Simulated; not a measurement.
# InGa7As8: lattice vibrations and screening, part 3 of 4

This session takes InGa7As8 and sets out to find the equilibrium cell, tighten the relaxation for response calculations and get the zone-centre modes.

DFT PBEsol, scalar-relativistic, plane waves, PAW.

## 5. A stricter relaxation


input.yaml

```yaml
crystal:
  lattice:
    - [0.0, 0.0, -6.6347324972]
    - [4.0270154416, 6.9749953477, 0.0]
    - [4.0270154416, -6.9749953477, 0.0]
  atoms:
    - { symbol: In, position: [-0.0020146192, 0.1666666667, 0.3333333333] }
    - { symbol: Ga, position: [0.0002672573, 0.1662926619, 0.833146331] }
    - { symbol: Ga, position: [0.0002672573, 0.666853669, 0.3337073381] }
    - { symbol: Ga, position: [0.0002672573, 0.666853669, 0.833146331] }
    - { symbol: Ga, position: [0.5002840449, 0.3356269747, 0.6712539495] }
    - { symbol: Ga, position: [0.5002840449, 0.3356269747, 0.1643730253] }
    - { symbol: Ga, position: [0.5000951915, 0.8333333333, 0.6666666667] }
    - { symbol: Ga, position: [0.5002840449, 0.8287460505, 0.1643730253] }
    - { symbol: As, position: [0.60457837, 0.1666666667, 0.3333333333] }
    - { symbol: As, position: [0.628300363, 0.1654199138, 0.8327099569] }
    - { symbol: As, position: [0.628300363, 0.6672900431, 0.3345800862] }
    - { symbol: As, position: [0.628300363, 0.6672900431, 0.8327099569] }
    - { symbol: As, position: [0.1306237945, 0.3407327065, 0.681465413] }
    - { symbol: As, position: [0.1306237945, 0.3407327065, 0.1592672935] }
    - { symbol: As, position: [0.1269146786, 0.8333333333, 0.6666666667] }
    - { symbol: As, position: [0.1306237945, 0.818534587, 0.1592672935] }
basis:
  ecutwfc: 420
kpoints:
  mp_grid: { grid: [6, 6, 6] }
hamiltonian:
  xc: pbesol
scf:
  occupations: { method: gaussian, width: 0.01 }
output:
  forces: true
  stress: true
  eigenvalues: true
relax:
  adjacent_minimum: "off"
  f_tol: 0.0015
  max_steps: 50
  cell: { stress_tol: 0.02 }
```

On the command line:

```bash
dft run input.yaml --threads 4 --pin off --max-ram 10240MiB --backend cpu --events-out ev --progress --plain --runs-dir out
```

What it wrote:

```text
Warning: RAYON_NUM_THREADS=4 ignored (pool sized by the plan → 4); use --threads N
[... 8 set-up lines as earlier in the session ...]
Crystal: 16 atoms, lattice volume = 372.718 Å³
Basis set: ecut = 420 eV, 7289 PW (Γ), exchange–correlation on 90×108×108 points (8 copies of the dense FFT grid, shifted against one another)
Bands: 135, of which v1, the nominal top of the filled ones, is band 112 counted from 1 (111 counted from 0)
[... 2 set-up lines as earlier in the session ...]
k-points: 34 of 216 (time reversal used)
[... 13 set-up lines as earlier in the session ...]
SCF iter   1: F=—  HF=-70236.565751 eV  |F-HF|=—  |Δ(HF+E_count)|=         —  Δρ=3.25e-3  dr2=6.12e-2  ethr=1.77e-3  ⟨swp⟩=6.0  Hψ=16661  notcnv=0  defer=12
preconditioner: auto → Resta (q_TF=auto, 2.506 Å⁻¹)  ε∞=3.6  [insulator: Δε(μ)=0.208 eV  Ē_g=14.326 eV  σ=0.010 eV  W_gap=1.00  n_scr=94 (ndim 8)  ℏωp=23.1 eV  f_vac=0.085  D(μ)=0.00/eV (n_scr^D=0)  ε∞_Penn≈3.6]
SCF iter   2: F=—  HF=-70236.538428 eV  |F-HF|=—  |Δ(HF+E_count)|=   2.73e-2  Δρ=1.56e-3  dr2=1.39e-2  ethr=2.73e-5  ⟨swp⟩=3.1  Hψ=9358  notcnv=0  defer=542
SCF iter   3: F=—  HF=-70236.536094 eV  |F-HF|=—  |Δ(HF+E_count)|=   2.33e-3  Δρ=4.96e-4  dr2=1.52e-3  ethr=6.20e-6  ⟨swp⟩=2.7  Hψ=6353  notcnv=0  defer=542
SCF iter   4: F=—  HF=-70236.536181 eV  |F-HF|=—  |Δ(HF+E_count)|=   8.73e-5  Δρ=2.12e-4  dr2=2.59e-4  ethr=6.80e-7  ⟨swp⟩=2.0  Hψ=6736  notcnv=0  defer=542
SCF iter   5: F=—  HF=-70236.536171 eV  |F-HF|=—  |Δ(HF+E_count)|=   1.03e-5  Δρ=1.12e-4  dr2=4.79e-5  ethr=1.16e-7  ⟨swp⟩=2.0  Hψ=6496  notcnv=0  defer=542
SCF iter   6: F=—  HF=-70236.536272 eV  |F-HF|=—  |Δ(HF+E_count)|=   1.02e-4  Δρ=2.47e-5  dr2=2.82e-6  ethr=2.14e-8  ⟨swp⟩=2.0  Hψ=6496  notcnv=0  defer=542
SCF iter   7: F=—  HF=-70236.536277 eV  |F-HF|=—  |Δ(HF+E_count)|=   5.05e-6  Δρ=7.81e-6  dr2=2.63e-7  ethr=1.26e-9  ⟨swp⟩=2.0  Hψ=7856  notcnv=0  defer=542
SCF iter   8: F=-70236.536278 eV  HF=-70236.536278 eV  |F-HF|=1.85e-8  |Δ(HF+E_count)|=   3.89e-7  Δρ=2.26e-6  dr2=2.95e-8  ethr=4.46e-11  ⟨swp⟩=9.6  Hψ=23122  notcnv=0
SCF 1 converged in 8 iterations: F = -70236.536278 eV  dr2 = 2.95e-8
relax step   1: F+E_penalty+E_count = -70236.53627785 eV  Δ(F+E_penalty+E_count) = +0.000e0 eV  max|allowed force component| = 3.963e-3 eV/Å  Δτ_max = 0.0000 Å  P = -0.000 GPa  Ω = 372.718 Å³  (8 SCF iters, dr2 threshold 1.00e-7 eV, accepted)
Initial density: handed on by an earlier stage of this run
Initial wavefunctions: those handed on with the density
iter 1 solved again at ethr=4.66e-10 eV; its pass at ethr=3.10e-3 eV (dr2=1.04e-6 eV) is discarded
SCF iter   1: F=—  HF=-70236.536287 eV  |F-HF|=—  |Δ(HF+E_count)|=         —  Δρ=2.58e-5  dr2=1.06e-6  ethr=4.66e-10  ⟨swp⟩=2.2  Hψ=14396  notcnv=0
preconditioner: auto → Resta (q_TF=auto, 2.506 Å⁻¹)  ε∞=3.6  [insulator: Δε(μ)=0.214 eV  Ē_g=14.347 eV  σ=0.010 eV  W_gap=1.00  n_scr=94 (ndim 8)  ℏωp=23.1 eV  f_vac=0.073  D(μ)=0.00/eV (n_scr^D=0)  ε∞_Penn≈3.6]
SCF iter   2: F=—  HF=-70236.536284 eV  |F-HF|=—  |Δ(HF+E_count)|=   3.62e-6  Δρ=1.28e-5  dr2=2.35e-7  ethr=4.66e-10  ⟨swp⟩=2.6  Hψ=8416  notcnv=0
SCF iter   3: F=—  HF=-70236.536284 eV  |F-HF|=—  |Δ(HF+E_count)|=   1.56e-9  Δρ=1.93e-6  dr2=1.46e-8  ethr=1.05e-10  ⟨swp⟩=2.0  Hψ=8382  notcnv=0
SCF iter   4: F=—  HF=-70236.536284 eV  |F-HF|=—  |Δ(HF+E_count)|=   3.73e-9  Δρ=7.59e-7  dr2=2.59e-9  ethr=6.53e-12  ⟨swp⟩=2.0  Hψ=8398  notcnv=0
SCF iter   5: F=-70236.536284 eV  HF=-70236.536284 eV  |F-HF|=1.60e-10  |Δ(HF+E_count)|=  6.98e-10  Δρ=2.86e-7  dr2=3.42e-10  ethr=1.00e-12  ⟨swp⟩=4.1  Hψ=16265  notcnv=0
SCF 2 converged in 5 iterations: F = -70236.536284 eV  dr2 = 3.42e-10
relax step   2: F+E_penalty+E_count = -70236.53628373 eV  Δ(F+E_penalty+E_count) = -5.875e-6 eV  max|allowed force component| = 9.912e-4 eV/Å  Δτ_max = 0.0005 Å  P = +0.000 GPa  Ω = 372.718 Å³  energy of the carried Pulay correction = +1.252e-7 eV  (5 SCF iters, dr2 threshold 9.82e-10 eV, accepted)
Initial wavefunctions: pseudopotential atomic-orbital guess (no wavefunctions were taken with the density)
iter 1 solved again at ethr=1.48e-7 eV; its pass at ethr=3.10e-3 eV (dr2=3.32e-4 eV) is discarded
SCF iter   1: F=—  HF=-70236.536215 eV  |F-HF|=—  |Δ(HF+E_count)|=         —  Δρ=9.78e-7  dr2=2.52e-9  ethr=1.48e-7  ⟨swp⟩=3.4  Hψ=27199  notcnv=0
eigensolver tolerance schedule: the retry pair's looser diagonalisation over-reported the residual by 131665.17 of it (diagonalisation noise at an unbounded share of the residual, at the tolerance the schedule requests for it); recorded, not acted on — ethr = c·dr2/N_el stays at c = 1.0e-1
SCF iter   2: F=—  HF=-70236.536284 eV  |F-HF|=—  |Δ(HF+E_count)|=   6.84e-5  Δρ=7.45e-7  dr2=1.47e-9  ethr=1.13e-12  ⟨swp⟩=3.6  Hψ=12468  notcnv=0
SCF iter   3: F=—  HF=-70236.536284 eV  |F-HF|=—  |Δ(HF+E_count)|=  7.71e-10  Δρ=4.04e-7  dr2=4.58e-10  ethr=1.00e-12  ⟨swp⟩=3.0  Hψ=9588  notcnv=0
SCF iter   4: F=—  HF=-70236.536284 eV  |F-HF|=—  |Δ(HF+E_count)|=  4.37e-11  Δρ=2.05e-7  dr2=1.10e-10  ethr=1.00e-12  ⟨swp⟩=1.0  Hψ=4590  notcnv=0
SCF iter   5: F=-70236.536284 eV  HF=-70236.536284 eV  |F-HF|=0.00e0  |Δ(HF+E_count)|=  2.91e-11  Δρ=6.16e-8  dr2=9.40e-12  ethr=1.00e-12  ⟨swp⟩=5.0  Hψ=20517  notcnv=0
SCF 3 converged in 5 iterations: F = -70236.536284 eV  dr2 = 9.40e-12
relax step   3: F+E_penalty+E_count = -70236.53628373 eV  Δ(F+E_penalty+E_count) = -1.746e-10 eV  max|allowed force component| = 9.910e-4 eV/Å  Δτ_max = 0.0000 Å  P = +0.000 GPa  Ω = 372.718 Å³  stress off target by 6.26e-3 GPa  SCF on the basis re-selected at this cell (its energy is not comparable with the rows above)  (5 SCF iters)
basis re-selected at this cell: Δ(F+E_penalty+E_count) = -1.746e-10 eV, ΔP = +0.000 GPa vs the last step (what re-selecting the basis moved, of the pressure what is left beyond the Pulay correction that the steps carried, after the strain that the cell walked since its last selection, with what the two solves' SCF thresholds leave and, on support functions, any second-order correction that the steps lacked; it is no measure of the basis error at this ecutwfc). This SCF's stress stands 6.26e-3 GPa from its target on what of the cell is left free (relax.cell.stress_tol is 2.00e-2 GPa) and its largest allowed force component is 9.91e-4 eV/Å (relax.f_tol is 1.50e-3 eV/Å): within both
SCF converged after 5 iterations
Free energy (F): -70236.536284 eV
Harris-Foulkes:  -70236.536284 eV  (|F-HF|=0.00e0)
Internal energy: -70236.536284 eV  (E = F + TS)
E sigma→0 (E₀):  -70236.536284 eV
Fermi energy:    8.173931 eV
--- Per-component energies (eV) ---
  E_band       = -2539.102612
  E_kinetic    = 1882.335819
  E_local      = -30885.857733  (includes V_loc(G=0)·N_el)
  E_nonlocal   = -1995.191324
  E_hartree    = 15469.324373
  E_xc         = -1322.106623
  E_vxc        = -1140.259705  (∫ρ·V_xc dr)
  E_paw        = -32077.977347  (= ΣΔE_a)
  E_vpaw       = -1338.778141  (= ΣTr[D̂ρ^β])
  E_aug_tail   = -0.000797  (compensation charges beyond the density's cutoff)
  E_ewald      = -21321.070828
  E_core_change = 14.008177  (= ΣΔE_core)
  E_smearing   = -0.000000  (= −TS)
  E_closure    = -0.000000  (closes the sum)
  Σ components = -70236.536284   (vs F -70236.536284, Δ=0.00e0)
--- Forces (eV/Å), atoms counted from 1 ---
  atom   1  In    -0.00000000     0.00000000     0.00063403
  atom   2  Ga     0.00034345     0.00019829    -0.00099099
  atom   3  Ga    -0.00034345     0.00019829    -0.00099099
  atom   4  Ga    -0.00000000    -0.00039658    -0.00099099
  atom   5  Ga     0.00049267    -0.00028444    -0.00089695
  atom   6  Ga     0.00000000     0.00056888    -0.00089695
  atom   7  Ga     0.00000000    -0.00000000     0.00022502
  atom   8  Ga    -0.00049267    -0.00028444    -0.00089695
  atom   9  As    -0.00000000     0.00000000    -0.00011112
  atom  10  As     0.00027837     0.00016072     0.00069811
  atom  11  As    -0.00027837     0.00016072     0.00069811
  atom  12  As    -0.00000000    -0.00032143     0.00069811
  atom  13  As     0.00018290    -0.00010560     0.00091419
  atom  14  As     0.00000000     0.00021119     0.00091419
  atom  15  As     0.00000000    -0.00000000     0.00007933
  atom  16  As    -0.00018290    -0.00010560     0.00091419
  max |Σ_I F_I| component: 3.57e-7 eV/Å
--- Stress (GPa, compression-positive) ---
       -0.002793      -0.000000       0.000000
       -0.000000      -0.002793      -0.000000
        0.000000      -0.000000       0.006262
  P = ⅓ Tr σ = 0.0002 GPa (0.002 kbar)
--- Band table (eV; the first three rows and the last of 34) ---
  k-point 0: bands = ["-27.2575", "-27.2547", "-27.2547", "-27.2501", "-27.2495", "-27.2495", "-27.2482", "-27.2482", "-27.2480", "-27.2476", "-27.2476", "-27.2475", "-27.2462", "-27.2462", "-27.2399", "-27.2394", "-27.2394", "-27.2391", "-27.2391", "-27.2384", "-27.1703", "-27.1703", "-27.1702", "-27.1611", "-27.1611", "-27.1060", "-27.1057", "-27.1057", "-27.1015", "-27.1015", "-27.1010", "-27.0996", "-27.0988", "-27.0988", "-27.0920", "-27.0920", "-27.0908", "-27.0884", "-27.0877", "-27.0877", "-6.9398", "-6.9398", "-6.9315", "-6.9057", "-6.9022", "-6.8998", "-6.8998", "-6.8405", "-6.8405", "-6.8286", "-6.8177", "-6.8177", "-6.8143", "-6.8143", "-6.8134", "-6.8084", "-6.7989", "-6.7989", "-6.7958", "-6.7958", "-6.7874", "-6.7822", "-6.7822", "-6.7788", "-6.7708", "-6.7708", "-6.7625", "-6.7625", "-6.7577", "-6.7522", "-6.7516", "-6.7516", "-6.7381", "-6.7368", "-6.7368", "-6.3615", "-6.3615", "-6.3536", "-6.2178", "-6.2178", "-4.6646", "-3.0020", "-3.0020", "-2.9661", "-2.9287", "-2.2418", "-2.2002", "-2.2002", "1.1571", "1.1571", "1.3369", "1.5057", "2.2276", "2.2276", "2.4730", "3.9353", "3.9353", "4.0461", "5.3170", "5.3484", "5.3484", "5.6500", "5.6626", "5.6626", "6.7229", "6.7229", "6.8082", "6.9653", "6.9653", "7.8488", "8.0665", "8.0665", "8.2810", "8.6785", "9.2737", "9.3349", "9.3349", "10.2217", "10.2713", "10.2713", "11.5326", "11.5326", "11.6998", "11.6998", "11.8046", "11.8814", "12.4346", "12.6189", "12.6189", "13.4108", "13.4108", "13.4744", "13.4744", "13.5925", "14.0055"]
  k-point 1: bands = ["-27.2575", "-27.2547", "-27.2547", "-27.2500", "-27.2495", "-27.2495", "-27.2482", "-27.2482", "-27.2480", "-27.2476", "-27.2476", "-27.2476", "-27.2462", "-27.2462", "-27.2398", "-27.2394", "-27.2394", "-27.2391", "-27.2390", "-27.2385", "-27.1703", "-27.1703", "-27.1702", "-27.1611", "-27.1611", "-27.1060", "-27.1057", "-27.1057", "-27.1015", "-27.1015", "-27.1010", "-27.0995", "-27.0989", "-27.0988", "-27.0920", "-27.0920", "-27.0908", "-27.0883", "-27.0877", "-27.0877", "-6.9386", "-6.9381", "-6.9303", "-6.9078", "-6.9022", "-6.8992", "-6.8944", "-6.8440", "-6.8393", "-6.8275", "-6.8187", "-6.8183", "-6.8144", "-6.8140", "-6.8129", "-6.8084", "-6.7997", "-6.7991", "-6.7960", "-6.7957", "-6.7884", "-6.7834", "-6.7825", "-6.7780", "-6.7711", "-6.7704", "-6.7636", "-6.7629", "-6.7588", "-6.7518", "-6.7512", "-6.7510", "-6.7390", "-6.7378", "-6.7368", "-6.3636", "-6.3619", "-6.3534", "-6.2179", "-6.2179", "-4.5925", "-3.2121", "-3.0223", "-2.9771", "-2.8905", "-2.2429", "-2.1836", "-2.1631", "1.1813", "1.1910", "1.3574", "1.5795", "2.3096", "2.4146", "2.7110", "3.8589", "3.9366", "4.0145", "5.0721", "5.0772", "5.4113", "5.6957", "5.7045", "5.9042", "6.1037", "6.4974", "6.5414", "6.6673", "6.9515", "7.0163", "7.7696", "7.9752", "9.1347", "9.2608", "9.4404", "9.7946", "9.8164", "10.2932", "10.6852", "10.6969", "11.3412", "11.3847", "11.4024", "11.7074", "11.7919", "12.0638", "12.5462", "12.7243", "12.8064", "13.1100", "13.3419", "13.5055", "13.6351", "13.6900", "14.1612"]
  k-point 2: bands = ["-27.2575", "-27.2547", "-27.2547", "-27.2499", "-27.2496", "-27.2494", "-27.2483", "-27.2481", "-27.2479", "-27.2477", "-27.2477", "-27.2476", "-27.2462", "-27.2462", "-27.2398", "-27.2395", "-27.2394", "-27.2391", "-27.2389", "-27.2386", "-27.1703", "-27.1703", "-27.1702", "-27.1611", "-27.1611", "-27.1060", "-27.1058", "-27.1057", "-27.1015", "-27.1014", "-27.1011", "-27.0994", "-27.0989", "-27.0988", "-27.0920", "-27.0919", "-27.0909", "-27.0883", "-27.0878", "-27.0877", "-6.9360", "-6.9338", "-6.9276", "-6.9124", "-6.8999", "-6.8982", "-6.8834", "-6.8535", "-6.8367", "-6.8264", "-6.8214", "-6.8194", "-6.8152", "-6.8130", "-6.8096", "-6.8090", "-6.8004", "-6.8001", "-6.7963", "-6.7953", "-6.7910", "-6.7864", "-6.7830", "-6.7757", "-6.7718", "-6.7691", "-6.7663", "-6.7636", "-6.7613", "-6.7521", "-6.7494", "-6.7488", "-6.7413", "-6.7402", "-6.7366", "-6.3674", "-6.3626", "-6.3532", "-6.2182", "-6.2180", "-4.3827", "-3.6310", "-3.0600", "-3.0146", "-2.7413", "-2.3091", "-2.1591", "-2.1539", "1.2700", "1.3125", "1.4170", "1.7439", "2.4839", "2.6463", "3.4360", "3.8592", "3.9827", "4.0171", "4.5619", "4.5837", "5.0441", "5.6064", "5.7056", "5.8033", "5.8389", "6.0010", "6.0570", "6.3461", "6.4322", "7.1048", "7.4800", "7.7298", "9.4756", "9.7387", "9.9871", "10.3848", "10.7414", "10.8095", "11.0460", "11.0820", "11.4510", "11.4748", "11.5953", "11.9402", "12.0863", "12.2685", "12.5922", "12.7183", "13.0643", "13.1921", "13.4085", "13.5019", "13.6385", "14.3851", "14.3967"]
  k-point 33: bands = ["-27.2575", "-27.2547", "-27.2547", "-27.2498", "-27.2497", "-27.2494", "-27.2483", "-27.2480", "-27.2479", "-27.2478", "-27.2477", "-27.2475", "-27.2462", "-27.2462", "-27.2396", "-27.2396", "-27.2394", "-27.2391", "-27.2388", "-27.2387", "-27.1703", "-27.1703", "-27.1702", "-27.1611", "-27.1611", "-27.1060", "-27.1058", "-27.1057", "-27.1015", "-27.1014", "-27.1011", "-27.0993", "-27.0991", "-27.0988", "-27.0920", "-27.0917", "-27.0911", "-27.0882", "-27.0878", "-27.0877", "-6.9298", "-6.9193", "-6.9149", "-6.9079", "-6.9035", "-6.8906", "-6.8823", "-6.8753", "-6.8342", "-6.8246", "-6.8227", "-6.8154", "-6.8151", "-6.8142", "-6.8115", "-6.8071", "-6.8037", "-6.8010", "-6.7992", "-6.7959", "-6.7936", "-6.7902", "-6.7878", "-6.7709", "-6.7700", "-6.7694", "-6.7646", "-6.7643", "-6.7628", "-6.7527", "-6.7473", "-6.7471", "-6.7464", "-6.7447", "-6.7378", "-6.3701", "-6.3646", "-6.3506", "-6.2190", "-6.2189", "-3.3268", "-3.3237", "-3.3111", "-3.2905", "-3.2744", "-3.0750", "-2.3970", "-2.3313", "1.3262", "1.4509", "2.5963", "2.6160", "2.6496", "2.7196", "2.8120", "3.0808", "4.1892", "4.2964", "5.6126", "5.6423", "5.6519", "5.6646", "5.7185", "5.7533", "5.8306", "5.8553", "5.8919", "5.8924", "5.9495", "6.1867", "6.3303", "6.4958", "10.0173", "10.0307", "10.6237", "10.6946", "10.7570", "10.8348", "10.9278", "10.9455", "11.7354", "11.8601", "11.8824", "11.8858", "12.0844", "12.1055", "12.5841", "12.6739", "13.0261", "13.0287", "13.0786", "13.1561", "13.1597", "13.4592", "13.9984"]
--- Relaxed structure (2 steps of the walk, 2 accepted, 1 SCFs on fresh bases) ---
  F+E_penalty+E_count = -70236.53628373 eV   max|allowed force component| = 9.910e-4 eV/Å   (the final SCF, on the basis selected at the relaxed cell)
  cell:  # Å, volume = 372.7176 Å³
    - [5.254577319715234e-21, -1.8939379654541135e-33, -6.634649581660851]
    - [4.027037041176542, 6.97503275927961, -3.189316828449262e-21]
    - [4.027037041176542, -6.97503275927961, -3.18931682844528e-21]
  atoms:
    - { symbol: In, position: [-0.002031931525899484, 0.16666666666666663, 0.33333333333333337] }
    - { symbol: Ga, position: [0.0003008456604391408, 0.16630986490224503, 0.8331549324511225] }
    - { symbol: Ga, position: [0.0003008456604391408, 0.6668450675488775, 0.3336901350977548] }
    - { symbol: Ga, position: [0.0003008456604391408, 0.6668450675488774, 0.8331549324511226] }
    - { symbol: Ga, position: [0.5003286546828949, 0.3356334314169943, 0.6712668628339885] }
    - { symbol: Ga, position: [0.5003286546828949, 0.33563343141699425, 0.16436656858300575] }
    - { symbol: Ga, position: [0.5000638283213409, 0.8333333333333334, 0.6666666666666666] }
    - { symbol: Ga, position: [0.5003286546828949, 0.8287331371660114, 0.16436656858300575] }
    - { symbol: As, position: [0.6045449354477265, 0.16666666666666663, 0.33333333333333337] }
    - { symbol: As, position: [0.6282758594925366, 0.16541088435608403, 0.832705442178042] }
    - { symbol: As, position: [0.6282758594925366, 0.667294557821958, 0.33458911564391586] }
    - { symbol: As, position: [0.6282758594925366, 0.6672945578219579, 0.8327054421780421] }
    - { symbol: As, position: [0.13062082923083965, 0.3407248565256086, 0.6814497130512173] }
    - { symbol: As, position: [0.13062082923083965, 0.3407248565256087, 0.15927514347439134] }
    - { symbol: As, position: [0.12684460055670146, 0.8333333333333334, 0.6666666666666666] }
    - { symbol: As, position: [0.13062082923083965, 0.8185502869487827, 0.1592751434743913] }
```

It took 2.3 min on 4 threads of Intel Xeon Platinum 8259CL at 2.50GHz (Skylake/Cascade Lake), shared host; peak memory 2.2 GiB.

Relaxation path:

```
step  energy from step 1 (eV/cell)  largest force component (eV/Å)  pressure (GPa)  volume (Å³)
   1                        0.0000                          0.0040            0.00       372.72
   2                        0.0000                          0.0010            0.00       372.72
   3                        0.0000                          0.0010            0.00       372.72
```

Step 1 is the start. Step 3 repeats the geometry before it on a plane-wave basis chosen anew for that cell, so its energy need not be comparable with the rows above.

|  | before | after | change |
| --- | --- | --- | --- |
| a (Å) | 6.635 | 6.635 | 0.0 % |
| b (Å) | 8.054 | 8.054 | 0.0 % |
| c (Å) | 8.054 | 8.054 | 0.0 % |
| volume (Å³/atom) | 23.29 | 23.29 | 0.0 % |
| shortest distance (Å) | 2.435 | 2.435 | 0.0 % |
| space group (0.01 Å) | P3m1 | P3m1 | same |

The run keeps the 6 symmetry operations of the start, so it could not have lowered the symmetry.

(Continued in part 4 of 4.)
